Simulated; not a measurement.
**MgZrO3: what a guessed cell relaxes into**

The task: take a trial cell of MgZrO3 to zero force and stress.

Program: an electronic-structure code. Level of theory: DFT PBE, scalar-relativistic, plane waves, PAW. These are calculated values, not measurements.

## 1. The system as given

Symmetry: P-62m, No. 189, hexagonal system. Conventional cell: a = 4.224 Å, b = 4.224 Å, c = 4.466 Å, α = 90.00°, β = 90.00°, γ = 120.00°. Around Mg (site symmetry -62m) lie 2 Zr at 2.23 Å. Zr (site symmetry -62m) is surrounded by 3 O at 1.67 Å. Around O (site symmetry m2m) lie 1 Zr at 1.67 Å.

As a file:

```xyz
5
Lattice="4.2242 0.0000 0.0000 -2.1121 3.6583 0.0000 0.0000 0.0000 4.4659" Properties=species:S:1:pos:R:3 pbc="T T T"
Mg    0.0000    0.0000    0.0000
Zr    0.0000    0.0000    2.2330
O     1.6651    0.0000    2.2330
O    -0.8326    1.4420    2.2330
O     1.2796    2.2163    2.2330
```

Recipe of the guess: random cell by space group and Wyckoff sites (P-62m, No. 189). The dimensions are guesses.

## 2. The guess as it stands, on a coarse mesh

The input, input.yaml:

```yaml
crystal:
  lattice:
    - [4.22423201, 0.0, 0.0]
    - [-2.112116, 3.65829223, 0.0]
    - [0.0, 0.0, 4.4659021]
  atoms:
    - { symbol: Mg, position: [0.0, 0.0, 0.0] }
    - { symbol: Zr, position: [0.0, 0.0, 0.5] }
    - { symbol: O, position: [0.39417846, 0.0, 0.5] }
    - { symbol: O, position: [0.0, 0.39417846, 0.5] }
    - { symbol: O, position: [0.60582154, 0.60582154, 0.5] }
basis:
  ecutwfc: 420
kpoints:
  mp_grid: { grid: [6, 6, 4] }
hamiltonian:
  xc: pbe
scf:
  occupations: { method: gaussian, width: 0.1 }
  lower_state_search: "off"
output:
  forces: true
  stress: true
  eigenvalues: true
```

Launch:

```sh
$ dft run input.yaml --threads 1 --pin off --max-ram 2560MiB --backend cpu --events-out ev --progress --plain --runs-dir out
```

The program printed, shortened:

```text
[...]
SCF converged after 7 iterations
Free energy (F): -7798.355298 eV
[...]
E sigma→0 (E₀):  -7798.351126 eV
Entropy (-TS):   -0.008345 eV (-1.669 meV/atom)
Fermi energy:    8.188592 eV
[...]
--- Forces (eV/Å), atoms counted from 1 ---
  atom   1  Mg    -0.00000000     0.00000000     0.00000000
  atom   2  Zr     0.00000000    -0.00000000    -0.00000000
  atom   3  O      9.84289877    -0.00000001     0.00000000
  atom   4  O     -4.92144938     8.52420039     0.00000000
  atom   5  O     -4.92144939    -8.52420038    -0.00000000
[...]
--- Stress (GPa, compression-positive) ---
       84.179853       0.000000      -0.000000
        0.000000      84.179853       0.000000
       -0.000000       0.000000      52.033578
  P = ⅓ Tr σ = 73.4644 GPa (734.644 kbar)
--- Band table (eV; the first three rows and the last of 21) ---
  k-point 0: bands = ["-69.4470", "-38.8267", "-36.4072", "-36.1328", "-36.1328", "-18.9848", "-18.9848", "-17.4041", "-10.9973", "-7.3712", "-7.3712", "2.7248", "3.8230", "3.9278", "4.4133", "4.4133", "6.3098", "6.3098", "6.3704", "6.5740", "6.5740", "11.9896", "11.9896", "12.7798", "14.0367"]
[...]
```

Wall time 1.7 s (1 thread of AMD EPYC 9R45 (Zen 5), shared host); peak memory 0.39 GiB.

The probe gives pressure 73.5 GPa, largest force 9.84 eV/Å, gap on this mesh none (metal). A cheap, loose relaxation comes first.

(Continued in part 2 of 3.)
